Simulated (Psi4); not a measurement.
# SnH2 (SMILES [H][Sn][H]) at PBE0/def2-TZVP (core potential, sweep point 4), part 2 of 2

Psi4 1.11. The steps go on from the part before.

## (3) The triplet

The input, h2sn.py:

```python
import psi4

psi4.set_memory('1600 MB')
psi4.set_num_threads(1)
psi4.core.set_output_file('run.log', False)

geom = psi4.geometry("""
0 3
Sn     0.005160    -0.008860    -0.870070
H      1.236480    -0.017770     0.442810
H     -1.241640     0.026630     0.427260
symmetry c1
""")

options = {'reference': 'uks', 'puream': True, 'scf_type': 'pk', 'dft_radial_points': 50, 'dft_spherical_points': 194, 'maxiter': 100}
psi4.set_options(options)

result, w = psi4.energy('pbe0/def2-TZVP', return_wfn=True)
print(f'total energy {result:.8f} hartree = {result * 27.211386:.5f} eV')
```

Command:

```
$ python h2sn.py
```

run.log:

```text
=> Loading Basis Set <=

    Name: DEF2-TZVP
    Role: ORBITAL
    Keyword: BASIS

    !!!  WARNING: ECP capability is in beta. Please check occupations closely.  !!!

         ---------------------------------------------------------
                                   SCF
                              UKS Reference
                        1 Threads,   1525 MiB Core
         ---------------------------------------------------------

  ==> Geometry <==

    Molecular point group: c1
    Full point group: Cs

    Geometry (in Angstrom), charge = 0, multiplicity = 3:

       Center              X                  Y                   Z               Mass
    ------------   -----------------  -----------------  -----------------  -----------------
         SN          -0.000131893577    -0.021578205694    -0.000000000000   119.902201630000
         H           -1.231413086434     1.291368422703     0.000000000000     1.007825032230
         H            1.247104629835     1.275817633543     0.000000000000     1.007825032230

  Running in c1 symmetry.

  Rotational constants: A =      5.44553  B =      4.99195  C =      2.60444 [cm^-1]
  Rotational constants: A = 163252.95058  B = 149654.87522  C =  78079.22313 [MHz]
  Nuclear repulsion =   13.150224996113383

  Charge       = 0
  Multiplicity = 3
  Electrons    = 24
  Nalpha       = 13
  Nbeta        = 11

  ==> Algorithm <==

  SCF Algorithm Type is PK.
  DIIS enabled.
  MOM disabled.
  Fractional occupation disabled.
  Guess Type is SAD.
  Energy threshold   = 1.00e-06
  Density threshold  = 1.00e-06
  Integral threshold = 1.00e-12

  ==> Primary Basis <==

  Basis Set: DEF2-TZVP
    Blend: DEF2-TZVP
    Number of shells: 24
    Number of basis functions: 62
    Number of Cartesian functions: 71
    Spherical Harmonics?: true
    Max angular momentum: 3

  Core potential: DEF2-TZVP
    Number of shells: 4
    Number of ECP primitives: 18
    Number of ECP core electrons: 28
    Max angular momentum: 3

  ==> DFT Potential <==

   => LibXC <=

    Version 7.1.2

   => Composite Functional: PBE0 <=

    PBE0 Hyb-GGA Exchange-Correlation Functional

    Deriv               =              1
    GGA                 =           TRUE
    Meta                =          FALSE

    Exchange Hybrid     =           TRUE
    MP2 Hybrid          =          FALSE

   => Exchange Functionals <=

    0.7500   Perdew, Burke & Ernzerhof

   => Exact (HF) Exchange <=

    0.2500               HF

   => Correlation Functionals <=

    1.0000   Perdew, Burke & Ernzerhof

   => LibXC Density Thresholds  <==

    XC_HYB_GGA_XC_PBEH:  1.00E-15

   => Molecular Quadrature <=

    Radial Scheme          =       TREUTLER
    Pruning Scheme         =           NONE
    Nuclear Scheme         =       TREUTLER

    Blocking Scheme        =         OCTREE
    BS radius alpha        =              1
    Pruning alpha          =              1
    Radial Points          =             50
    Spherical Points       =            194
    Total Points           =          28344
    Total Blocks           =            278
    Max Points             =            256
    Max Functions          =             62
    Weights Tolerance      =       1.00E-15

  ==> Integral Setup <==

  Using in-core PK algorithm.
   Calculation information:
      Number of atoms:                   3
      Number of AO shells:              24
      Number of primitives:             41
      Number of atomic orbitals:        71
      Number of basis functions:        62

      Integral cutoff                 1.00e-12
      Number of threads:                 1

  Performing in-core PK
  Using 3816162 doubles for integral storage.
  We computed 45150 shell quartets total.
  Whereas there are 45150 unique shell quartets.

  ==> DiskJK: Disk-Based J/K Matrices <==

    J tasked:                  Yes
    K tasked:                  Yes
    wK tasked:                  No
    Memory [MiB]:             1096
    Schwarz Cutoff:          1E-12

  Cached 100.0% of DFT collocation blocks in 0.047 [GiB].

  Minimum eigenvalue in the overlap matrix is 4.2299651121E-03.
  Reciprocal condition number of the overlap matrix is 9.7859961796E-04.
    Using symmetric orthogonalization.

  ==> Pre-Iterations <==

  SCF Guess: Superposition of Atomic Densities via on-the-fly atomic UHF (no occupation information).

 WARNING: Atomic UHF is not converging! Try casting from a smaller basis or call Rob at CCMST.
   -------------------------
    Irrep   Nso     Nmo
   -------------------------
     A         62      62
   -------------------------
    Total      62      62
   -------------------------

  ==> Iterations <==

                        Total Energy        Delta E     RMS |[F,P]|

   @UKS iter SAD:  -214.15617289348995   -2.14156e+02   0.00000e+00
   @UKS iter   1:  -215.25525269745293   -1.09908e+00   9.30159e-03 ADIIS/DIIS
   @UKS iter   2:  -215.29917955929633   -4.39269e-02   9.50587e-03 ADIIS/DIIS
   @UKS iter   3:  -215.39969732405672   -1.00518e-01   3.64853e-04 ADIIS/DIIS
   @UKS iter   4:  -215.39988757792037   -1.90254e-04   2.64567e-04 ADIIS/DIIS
   @UKS iter   5:  -215.39999937493019   -1.11797e-04   4.21845e-05 DIIS
   @UKS iter   6:  -215.40000470369694   -5.32877e-06   8.01871e-06 DIIS
   @UKS iter   7:  -215.40000512958653   -4.25890e-07   3.29610e-06 DIIS
   @UKS iter   8:  -215.40000521284020   -8.32537e-08   8.84643e-07 DIIS
  Energy and wave function converged.

  ==> Post-Iterations <==

   Electrons on quadrature grid:
      Nalpha   =   12.9999929987 ; deviation = -7.001e-06
      Nbeta    =   10.9999934828 ; deviation = -6.517e-06
      Ntotal   =   23.9999864815 ; deviation = -1.352e-05

   @Spin Contamination Metric:   3.282048471E-03
   @S^2 Expected:                2.000000000E+00
   @S^2 Observed:                2.003282048E+00
   @S   Expected:                1.000000000E+00
   @S   Observed:                1.000000000E+00

    Orbital Energies [Eh]
    ---------------------

    Alpha Occupied:

       1A     -5.152326     2A     -3.485038     3A     -3.484372
       4A     -3.481394     5A     -1.049708     6A     -1.048948
       7A     -1.047710     8A     -1.044535     9A     -1.044414
      10A     -0.515532    11A     -0.325182    12A     -0.295730
      13A     -0.193067

    Alpha Virtual:

      14A     -0.015305    15A      0.024597    16A      0.090095
      17A      0.097353    18A      0.100784    19A      0.146455
      20A      0.151181    21A      0.153572    22A      0.159778
      23A      0.280821    24A      0.311889    25A      0.363246
      26A      0.364895    27A      0.672870    28A      0.680808
      29A      0.681072    30A      0.689856    31A      0.694400
      32A      0.697339    33A      0.710838    34A      0.723900
      35A      0.876954    36A      0.935162    37A      1.090070
      38A      1.091954    39A      1.097801    40A      1.114762
      41A      1.120321    42A      1.530198    43A      1.634377
      44A      1.636809    45A      1.747112    46A      1.977839
      47A      2.147609    48A      2.262786    49A      2.286175
      50A      2.286627    51A      2.303125    52A      2.329922
      53A      2.332458    54A      2.406472    55A      2.542731
      56A      2.650022    57A      3.207414    58A     36.062437
      59A     36.761471    60A     36.832967    61A     36.845892
      62A    113.521032

    Beta Occupied:

       1A     -5.148196     2A     -3.480962     3A     -3.480472
       4A     -3.477839     5A     -1.044526     6A     -1.041024
       7A     -1.038359     8A     -1.038253     9A     -1.037827
      10A     -0.465309    11A     -0.295618

    Beta Virtual:

      12A     -0.172034    13A     -0.070941    14A      0.018434
      15A      0.059016    16A      0.111347    17A      0.115542
      18A      0.138189    19A      0.178281    20A      0.195705
      21A      0.196822    22A      0.203176    23A      0.301603
      24A      0.343295    25A      0.389905    26A      0.391153
      27A      0.695999    28A      0.703498    29A      0.722981
      30A      0.733562    31A      0.743341    32A      0.743370
      33A      0.748931    34A      0.762816    35A      0.913155
      36A      0.971972    37A      1.114537    38A      1.128979
      39A      1.132069    40A      1.145918    41A      1.155687
      42A      1.555895    43A      1.662138    44A      1.664157
      45A      1.770677    46A      2.002275    47A      2.169642
      48A      2.276152    49A      2.298223    50A      2.306093
      51A      2.321653    52A      2.346353    53A      2.348315
      54A      2.425444    55A      2.564080    56A      2.674044
      57A      3.226706    58A     36.066335    59A     36.767868
      60A     36.833889    61A     36.850132    62A    113.521735

    Final Occupation by Irrep:
              A
    DOCC [    11 ]
    SOCC [     2 ]
    NA   [    13 ]
    NB   [    11 ]

  @UKS Final Energy:  -215.40000521284020

   => Energetics <=

    Nuclear Repulsion Energy =             13.1502249961133835
    One-Electron Energy =                -403.4157145209601936
    Two-Electron Energy =                 189.1445715469882316
    DFT Exchange-Correlation Energy =     -14.2790872349815974
    Empirical Dispersion Energy =           0.0000000000000000
    VV10 Nonlocal Energy =                  0.0000000000000000
    Total Energy =                       -215.4000052128401990

  UHF NO Occupations:
  HONO-2 :   11  A 1.9991661
  HONO-1 :   12  A 1.0000000
  HONO-0 :   13  A 1.0000000
  LUNO+0 :   14  A 0.0008339
  LUNO+1 :   15  A 0.0005014
  LUNO+2 :   16  A 0.0001094
  LUNO+3 :   17  A 0.0000786

Computation Completed

Properties will be evaluated at   0.000000,   0.000000,   0.000000 [a0]

Properties computed using the SCF density matrix

 Multipole Moments:

 ------------------------------------------------------------------------------------
     Multipole            Electronic (a.u.)      Nuclear  (a.u.)        Total (a.u.)
 ------------------------------------------------------------------------------------

 L = 1.  Multiply by 2.5417464519 to convert [e a0] to [Debye]
 Dipole X            :         -0.0266693            0.0241694           -0.0024999
 Dipole Y            :         -4.3783810            3.9541868           -0.4241943
 Dipole Z            :          0.0000005            0.0000000            0.0000005
 Magnitude           :                                                    0.4242016

 ------------------------------------------------------------------------------------

	total time  =          2 seconds =       0.03 minutes
```

The script printed:

```text
total energy -215.40000521 hartree = -5861.33269 eV
```

Wall time 3.9 s (1 thread of AMD EPYC 7R13 (Zen 3), shared host); peak memory 0.27 GiB.

## (4) What came out

This closing draws on all 2 parts.

Level: PBE0/def2-TZVP (core potential, sweep point 4).

| quantity | value |
| --- | --- |
| singlet: total energy | -215.45767 Eh |
| singlet: dipole moment | 0.93 D |
| singlet: HOMO energy | -6.73 eV |
| singlet: LUMO energy | -2.99 eV |
| singlet: HOMO–LUMO gap | 3.74 eV |
| triplet: total energy | -215.40001 Eh |
| triplet: dipole moment | 1.08 D |
| triplet: HOMO energy (highest over α and β) | -5.25 eV |
| triplet: LUMO energy (lowest over α and β) | -4.68 eV |
| triplet: ⟨S²⟩ | 2.003 |
| vertical energy of the triplet above the singlet | 1.569 eV |

What this shows: At this shape the triplet lies 1.57 eV (151 kJ/mol) above the singlet.
